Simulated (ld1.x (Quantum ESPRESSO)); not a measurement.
# Cerium: generating and testing a TM potential, part 2 of 2

Do these settings give a usable potential? It is generated, then checked for transferability, scattering, ghosts and hardness.

ld1.x (Quantum ESPRESSO) 7.5; PBEsol, scalar-relativistic. The steps go on from the part before.

## (3) Testing the new file in other configurations

Contents of Ce.test.in:

```
 &input
   title='Ce', zed=58., rel=1, dft='PBESOL', iswitch=2,
   config='[Xe] 4f1 5d1 6s0.5 6p0'
 /
 &test
   file_pseudo='Ce.UPF', nconf=8,
   configts(1)='4f1 5d1 6s0.5 6p0',
   configts(2)='4f1 5d1 6s2 6p0',
   configts(3)='4f1 5d1 6s1 6p0',
   configts(4)='4f1 5d1 6s0 6p0',
   configts(5)='4f1 5d1.5 6s1.5 6p0',
   configts(6)='4f1 5d0 6s2 6p0',
   configts(7)='4f1 5d2 6s0 6p0',
   configts(8)='4f1 5d2 6s1 6p0'
 /
```

On the command line:

```console
$ ld1.x < Ce.test.in > Ce.test.out
```

Ce.test.out, the pseudopotential blocks, each with the warnings that came before it:

```text
     Warning: convergence not achieved
     ---------------------- Testing the pseudopotential ----------------------

     Ce
     scalar relativistic calculation

     atomic number is 58.00   valence charge is  4.00
     dft =PBESOL   lsd =0 sic =0 latt =0  beta=0.20 tr2=1.0E-14
     mesh =1255 r(mesh) = 100.94310 xmin = -7.00 dx = 0.01250

     n l     nl             e AE (Ry)        e PS (Ry)    De AE-PS (Ry)
     4 3     4F   1( 1.00)       -1.07830       -1.07830       -0.00000
     3 2     5D   1( 1.00)       -0.85399       -0.85399       -0.00000
     1 0     6S   1( 0.50)       -0.81024       -0.81024        0.00000
     2 1     6P   1( 0.00)       -0.56124       -0.56124       -0.00000

     eps = 4.1E-10  iter =201

     Etot =  -17713.391887 Ry,   -8856.695943 Ha, -241002.974182 eV
     Etotps =    -4.595052 Ry,      -2.297526 Ha,     -62.518868 eV

     Ekin =      19.546997 Ry,       9.773499 Ha,     265.950446 eV
     Encl =     -26.148167 Ry,     -13.074084 Ha,    -355.763943 eV
     Ehrt =       2.612245 Ry,       1.306122 Ha,      35.541399 eV
     Ecxc =      -1.214480 Ry,      -0.607240 Ha,     -16.523846 eV
     Epseu=       0.608354 Ry,       0.304177 Ha,       8.277076 eV

     ---------------------- End of pseudopotential test ----------------------

     Warning: convergence not achieved
     Warning: n=2, l=1 expected 0 nodes, found 1
     ---------------------- Testing the pseudopotential ----------------------

     Ce
     scalar relativistic calculation

     atomic number is 58.00   valence charge is  4.00
     dft =PBESOL   lsd =0 sic =0 latt =0  beta=0.20 tr2=1.0E-14
     mesh =1255 r(mesh) = 100.94310 xmin = -7.00 dx = 0.01250

     n l     nl             e AE (Ry)        e PS (Ry)    De AE-PS (Ry)
     4 3     4F   1( 1.00)       -0.39859       -0.40524        0.00666  !
     3 2     5D   1( 1.00)       -0.22586       -0.22718        0.00133
     1 0     6S   1( 2.00)       -0.27709       -0.27881        0.00172
     2 1     6P   1( 0.00)       -0.09807       -0.09807        0.00000

     eps = 2.2E-09  iter =201

     Etot =  -17714.199227 Ry,   -8857.099613 Ha, -241013.958600 eV
     Etotps =    -5.406281 Ry,      -2.703141 Ha,     -73.556205 eV
     dEtot_ae =      -0.807340 Ry
     dEtot_ps =      -0.811229 Ry,   Delta E=       0.003889 Ry

     Ekin =      19.448620 Ry,       9.724310 Ha,     264.611959 eV
     Encl =     -28.751281 Ry,     -14.375640 Ha,    -391.181102 eV
     Ehrt =       4.697954 Ry,       2.348977 Ha,      63.918925 eV
     Ecxc =      -1.635952 Ry,      -0.817976 Ha,     -22.258258 eV
     Epseu=       0.834376 Ry,       0.417188 Ha,      11.352270 eV

     ---------------------- End of pseudopotential test ----------------------

     Warning: convergence not achieved
     ---------------------- Testing the pseudopotential ----------------------

     Ce
     scalar relativistic calculation

     atomic number is 58.00   valence charge is  4.00
     dft =PBESOL   lsd =0 sic =0 latt =0  beta=0.20 tr2=1.0E-14
     mesh =1255 r(mesh) = 100.94310 xmin = -7.00 dx = 0.01250

     n l     nl             e AE (Ry)        e PS (Ry)    De AE-PS (Ry)
     4 3     4F   1( 1.00)       -0.83377       -0.83615        0.00238
     3 2     5D   1( 1.00)       -0.63096       -0.63239        0.00143
     1 0     6S   1( 1.00)       -0.62599       -0.62922        0.00323
     2 1     6P   1( 0.00)       -0.39981       -0.39981        0.00000

     eps = 8.5E-11  iter =201

     Etot =  -17713.750676 Ry,   -8856.875338 Ha, -241007.855756 eV
     Etotps =    -4.955078 Ry,      -2.477539 Ha,     -67.417266 eV
     dEtot_ae =      -0.358789 Ry
     dEtot_ps =      -0.360026 Ry,   Delta E=       0.001236 Ry

     Ekin =      19.511457 Ry,       9.755729 Ha,     265.466903 eV
     Encl =     -27.083447 Ry,     -13.541723 Ha,    -368.489062 eV
     Ehrt =       3.254539 Ry,       1.627270 Ha,      44.280265 eV
     Ecxc =      -1.354270 Ry,      -0.677135 Ha,     -18.425787 eV
     Epseu=       0.716642 Ry,       0.358321 Ha,       9.750416 eV

     ---------------------- End of pseudopotential test ----------------------

     ---------------------- Testing the pseudopotential ----------------------

     Ce
     scalar relativistic calculation

     atomic number is 58.00   valence charge is  4.00
     dft =PBESOL   lsd =0 sic =0 latt =0  beta=0.20 tr2=1.0E-14
     mesh =1255 r(mesh) = 100.94310 xmin = -7.00 dx = 0.01250

     n l     nl             e AE (Ry)        e PS (Ry)    De AE-PS (Ry)
     4 3     4F   1( 1.00)       -1.33911       -1.33483       -0.00429
     3 2     5D   1( 1.00)       -1.08906       -1.08011       -0.00894  !
     1 0     6S   1( 0.00)       -1.00138       -0.98000       -0.02138  !
     2 1     6P   1( 0.00)       -0.72863       -0.71092       -0.01771  !

     eps = 5.1E-15  iter = 14

     Etot =  -17712.939444 Ry,   -8856.469722 Ha, -240996.818376 eV
     Etotps =    -4.146801 Ry,      -2.073400 Ha,     -56.420096 eV
     dEtot_ae =       0.452443 Ry
     dEtot_ps =       0.448251 Ry,   Delta E=       0.004192 Ry

     Ekin =      19.611808 Ry,       9.805904 Ha,     266.832246 eV
     Encl =     -25.171492 Ry,     -12.585746 Ha,    -342.475591 eV
     Ehrt =       2.047415 Ry,       1.023708 Ha,      27.856507 eV
     Ecxc =      -1.089729 Ry,      -0.544864 Ha,     -14.826518 eV
     Epseu=       0.455196 Ry,       0.227598 Ha,       6.193259 eV

     ---------------------- End of pseudopotential test ----------------------

     Warning: convergence not achieved
     Warning: n=1, l=0 expected 0 nodes, found 1
     Warning: n=3, l=2 expected 0 nodes, found 1
     ---------------------- Testing the pseudopotential ----------------------

     Ce
     scalar relativistic calculation

     atomic number is 58.00   valence charge is  4.00
     dft =PBESOL   lsd =0 sic =0 latt =0  beta=0.20 tr2=1.0E-14
     mesh =1255 r(mesh) = 100.94310 xmin = -7.00 dx = 0.01250

     n l     nl             e AE (Ry)        e PS (Ry)    De AE-PS (Ry)
     4 3     4F   1( 1.00)       -0.33686       -0.39956        0.06270  !
     3 2     5D   1( 1.50)       -0.18901       -0.27236        0.08335  !
     1 0     6S   1( 1.50)       -0.25617       -0.32725        0.07109  !
     2 1     6P   1( 0.00)       -0.08656       -0.08656        0.00000

     eps = 3.0E+03  iter =201

     Etot =  -17714.169606 Ry,   -8857.084803 Ha, -241013.555583 eV
     Etotps =    -5.747552 Ry,      -2.873776 Ha,     -78.199435 eV
     dEtot_ae =      -0.777719 Ry
     dEtot_ps =      -1.152500 Ry,   Delta E=       0.374782 Ry

     Ekin =      19.467124 Ry,       9.733562 Ha,     264.863712 eV
     Encl =     -29.295799 Ry,     -14.647900 Ha,    -398.589654 eV
     Ehrt =       4.949588 Ry,       2.474794 Ha,      67.342581 eV
     Ecxc =      -1.691673 Ry,      -0.845836 Ha,     -23.016382 eV
     Epseu=       0.823208 Ry,       0.411604 Ha,      11.200309 eV

     ---------------------- End of pseudopotential test ----------------------

     Warning: convergence not achieved
     ---------------------- Testing the pseudopotential ----------------------

     Ce
     scalar relativistic calculation

     atomic number is 58.00   valence charge is  4.00
     dft =PBESOL   lsd =0 sic =0 latt =0  beta=0.20 tr2=1.0E-14
     mesh =1255 r(mesh) = 100.94310 xmin = -7.00 dx = 0.01250

     n l     nl             e AE (Ry)        e PS (Ry)    De AE-PS (Ry)
     4 3     4F   1( 1.00)       -1.00029       -1.04898        0.04869  !
     3 2     5D   1( 0.00)       -0.73778       -0.71619       -0.02159  !
     1 0     6S   1( 2.00)       -0.69441       -0.69128       -0.00313
     2 1     6P   1( 0.00)       -0.45058       -0.44904       -0.00154

     eps = 1.9E-10  iter =201

     Etot =  -17713.726953 Ry,   -8856.863476 Ha, -241007.532981 eV
     Etotps =    -4.941040 Ry,      -2.470520 Ha,     -67.226280 eV
     dEtot_ae =      -0.335066 Ry
     dEtot_ps =      -0.345988 Ry,   Delta E=       0.010923 Ry

     Ekin =      18.588188 Ry,       9.294094 Ha,     252.905175 eV
     Encl =     -25.891201 Ry,     -12.945601 Ha,    -352.267737 eV
     Ehrt =       2.876101 Ry,       1.438051 Ha,      39.131349 eV
     Ecxc =      -1.275441 Ry,      -0.637721 Ha,     -17.353261 eV
     Epseu=       0.761313 Ry,       0.380657 Ha,      10.358193 eV

     ---------------------- End of pseudopotential test ----------------------

     ---------------------- Testing the pseudopotential ----------------------

     Ce
     scalar relativistic calculation

     atomic number is 58.00   valence charge is  4.00
     dft =PBESOL   lsd =0 sic =0 latt =0  beta=0.20 tr2=1.0E-14
     mesh =1255 r(mesh) = 100.94310 xmin = -7.00 dx = 0.01250

     n l     nl             e AE (Ry)        e PS (Ry)    De AE-PS (Ry)
     4 3     4F   1( 1.00)       -0.68014       -0.63229       -0.04785  !
     3 2     5D   1( 2.00)       -0.52847       -0.53280        0.00432
     1 0     6S   1( 0.00)       -0.55525       -0.55176       -0.00349
     2 1     6P   1( 0.00)       -0.34554       -0.34554        0.00000

     eps = 6.2E-16  iter = 52

     Etot =  -17713.739489 Ry,   -8856.869744 Ha, -241007.703547 eV
     Etotps =    -4.947179 Ry,      -2.473590 Ha,     -67.309804 eV
     dEtot_ae =      -0.347602 Ry
     dEtot_ps =      -0.352127 Ry,   Delta E=       0.004525 Ry

     Ekin =      20.336029 Ry,      10.168014 Ha,     276.685766 eV
     Encl =     -28.090404 Ry,     -14.045202 Ha,    -382.189410 eV
     Ehrt =       3.687136 Ry,       1.843568 Ha,      50.166041 eV
     Ecxc =      -1.484476 Ry,      -0.742238 Ha,     -20.197324 eV
     Epseu=       0.604535 Ry,       0.302268 Ha,       8.225123 eV

     ---------------------- End of pseudopotential test ----------------------

     BEWARE! Errors in PS-KS equations
     Warning: n=4, l=3 expected 0 nodes, found 1
     ---------------------- Testing the pseudopotential ----------------------

     Ce
     scalar relativistic calculation

     atomic number is 58.00   valence charge is  4.00
     dft =PBESOL   lsd =0 sic =0 latt =0  beta=0.20 tr2=1.0E-14
     mesh =1255 r(mesh) = 100.94310 xmin = -7.00 dx = 0.01250

     n l     nl             e AE (Ry)        e PS (Ry)    De AE-PS (Ry)
     4 3     4F   1( 1.00)       -0.28180       -0.38474        0.10294  !
     3 2     5D   1( 2.00)       -0.15616       -0.36238        0.20623  !
     1 0     6S   1( 1.00)       -0.23685       -0.40939        0.17255  !
     2 1     6P   1( 0.00)       -0.07611       -0.07611        0.00000

     eps = 7.4E-15  iter =107

     Etot =  -17714.132608 Ry,   -8857.066304 Ha, -241013.052204 eV
     Etotps =    -1.518901 Ry,      -0.759450 Ha,     -20.665697 eV
     dEtot_ae =      -0.740721 Ry
     dEtot_ps =       3.076151 Ry,   Delta E=      -3.816872 Ry

     Ekin =      -1.518901 Ry,      -0.759450 Ha,     -20.665697 eV
     Encl =       0.000000 Ry,       0.000000 Ha,       0.000000 eV
     Ehrt =       0.000000 Ry,       0.000000 Ha,       0.000000 eV
     Ecxc =       0.000000 Ry,       0.000000 Ha,       0.000000 eV

     ---------------------- End of pseudopotential test ----------------------
```

2 tests gave no usable energy difference (4f1 5d1.5 6s1.5 6p0; 4f1 5d2 6s1 6p0).

The tests as a table, with energies relative to 4f1 5d1 6s0.5 6p0. A star marks tests that logged a warning.

```csv
valence configuration,charge,ΔE all-electron (eV),error AE − PS (meV)
4f1 5d1 6s2 6p0 *,0,-10.984,+53
4f1 5d1 6s1 6p0 *,+1,-4.882,+17
4f1 5d1 6s0 6p0,+2,6.156,+57
4f1 5d0 6s2 6p0 *,+1,-4.559,+149
4f1 5d2 6s0 6p0,+1,-4.729,+62
```

## (4) Does it scatter like the atom?

Taken from the files of the generation run. The phase is arctan(r·u′/u) with u = r·R, unwrapped, with energies in Ry. A pole is an energy at which the radial function vanishes at the test radius. The pseudo phase is shifted by a multiple of π to meet the all-electron one at the reference energy. Levels narrower than the energy grid can be missing from the poles. The last column is the largest difference on the grid between −1 and +1 Ry.

| channel | radius (bohr) | reference (Ry) | poles AE | poles PS | window around the reference with phases within 0.05 rad (Ry) | largest difference near zero (rad) |
| --- | --- | --- | --- | --- | --- | --- |
| s | 3.79 | -0.81 | 0.27, 4.90 | 0.09, 1.89 | below 0.2 | 0.787 |
| p | 3.79 | -0.56 | -2.35, 1.07 | -2.08, 0.74, 4.04 | -2.0 to 0.5 | 0.067 |
| d | 3.79 | -0.85 | -0.60, 2.58 | -0.60, 0.56, 2.75 | below 0.1 | 2.388 |
| f | 3.79 | -1.08 | -1.06, 1.30, 4.78 | -1.06, 1.43 | below 0.0 | 0.108 |

Phases (rad) along the scan:

```
E (Ry)    d AE    d PS    s AE    s PS
 -3.00   1.394   1.394   1.379   1.373
 -2.52   1.370   1.370   1.345   1.339
 -2.04   1.331   1.331   1.289   1.282
 -1.56   1.246   1.246   1.164   1.156
 -1.08   0.718   0.716   0.646   0.636
 -0.60  -1.569  -1.570  -1.094  -1.101
 -0.12  -1.789  -1.800  -1.468  -1.494
  0.36  -2.062  -2.420  -1.587  -1.667
  0.84  -3.419  -5.489  -1.667  -2.454
  1.32  -4.401  -7.393  -1.757  -4.565
  1.80  -4.593  -7.695  -1.939  -4.698
  2.28  -4.676  -7.795  -2.838  -4.764
  2.76  -4.732  -7.855  -4.274  -4.825
  3.24  -4.782  -7.903  -4.525  -4.917
  3.72  -4.845  -7.957  -4.615  -5.154
  4.20  -4.962  -8.041  -4.664  -6.600
  4.68  -5.433  -8.269  -4.699  -7.530
```

## (5) Plane-wave convergence, by spherical Bessel functions

A separate test, outside the generator: the pseudo-atom's Hamiltonian at the reference potential is diagonalised in spherical Bessel functions j_l(qr) that vanish at 20 bohr, with q² up to the cutoff.

All-electron valence levels (Ry): 6s -0.8102, 6p -0.5612, 5d -0.8540, 4f -1.0783. The lowest levels of each channel (Ry) by cutoff; the last column sums, over occupied levels, occupation times the distance from the level at 400 Ry. A positive value at high cutoff is not a bound level.

| cutoff (Ry) | s #1 | s #2 | s #3 | p #1 | p #2 | p #3 | d #1 | f #1 | Σ f·Δε (mRy) |
| --- | --- | --- | --- | --- | --- | --- | --- | --- | --- |
| 8 | -19.0208 | -0.8100 | -0.3163 | -3.7413 | -0.5603 | -0.2330 | -0.8312 | -0.2061 | 895.2 |
| 15 | -26.6036 | -0.8102 | -0.4164 | -9.5332 | -0.5612 | -0.2349 | -0.8537 | -0.2090 | 869.6 |
| 25 | -31.5470 | -2.8351 | -0.8102 | -15.1148 | -0.5612 | -0.2396 | -0.8539 | -0.2112 | 867.1 |
| 40 | -34.0503 | -6.8368 | -0.8102 | -19.0758 | -0.5652 | -0.5611 | -0.8540 | -0.2206 | 857.7 |
| 60 | -34.5269 | -9.4112 | -0.8102 | -20.8844 | -1.4381 | -0.5612 | -0.8540 | -0.5175 | 560.8 |
| 90 | -34.5500 | -10.2247 | -0.8102 | -21.2258 | -2.0393 | -0.5612 | -0.8540 | -1.0160 | 62.3 |
| 110 | -34.5515 | -10.2593 | -0.8102 | -21.2311 | -2.0993 | -0.5612 | -0.8540 | -1.0713 | 7.0 |
| 120 | -34.5524 | -10.2604 | -0.8102 | -21.2312 | -2.1029 | -0.5612 | -0.8540 | -1.0761 | 2.2 |
| 140 | -34.5536 | -10.2608 | -0.8102 | -21.2319 | -2.1036 | -0.5612 | -0.8540 | -1.0780 | 0.3 |
| 180 | -34.5542 | -10.2626 | -0.8102 | -21.2330 | -2.1040 | -0.5612 | -0.8540 | -1.0781 | 0.2 |
| 400 | -34.5543 | -10.2632 | -0.8102 | -21.2333 | -2.1045 | -0.5612 | -0.8540 | -1.0783 | 0.0 |

The sum stays within 10 mRy from 110 Ry and within 1 mRy from 140 Ry. The sum leaves out empty levels, which can need more. Ghost test: ghost states, bound below the all-electron valence or empty levels of the same l: s at -470.1 eV, p at -288.9 eV, s at -139.6 eV, p at -28.6 eV.

## (6) Outcome

The summary covers parts 1 to 2.

```
                                                quantity                                                                             value
               cutoffs for 10 and 1 mRy, occupied levels                                                                 110 Ry and 140 Ry
                                            bound ghosts                 s at -470.13 eV, p at -288.89 eV, s at -139.64 eV, p at -28.63 eV
                            largest test error (AE − PS)  +149 meV, for 4f1 5d0 6s2 6p0 (one of 6 tests with a warning) (2 tests unsolved)
largest phase difference near zero energy, channels read                                                                         2.388 rad
```

It has a bound ghost (s, p), a state that the atom doesn't have, and that rules the file out. The worst unpolarised test, 4f1 5d0 6s2 6p0, is off by 149 meV on 4.6 eV; by total energies transferability rates as poor. Of the tests 2 gave no usable energy difference, which is a warning in itself. The potential is hard: the looser tolerance needs 110 Ry. The slowest occupied level is 4f: taken alone it needs 140 Ry to come within 1 mRy, against 15 Ry for 5d. Near zero energy the largest phase difference among the channels read is 2.39 rad, in the d channel. In the s channel the atom's pole at 4.90 Ry sits lower, at 1.89 Ry, in the pseudo curve. The pseudo curves have a pole with no partner nearby in the atom's: d at 0.56 Ry. At positive energy that is a spurious or a displaced resonance.

Run time: the run behind this took 3.5 s of wall time on one thread (processor not recorded).
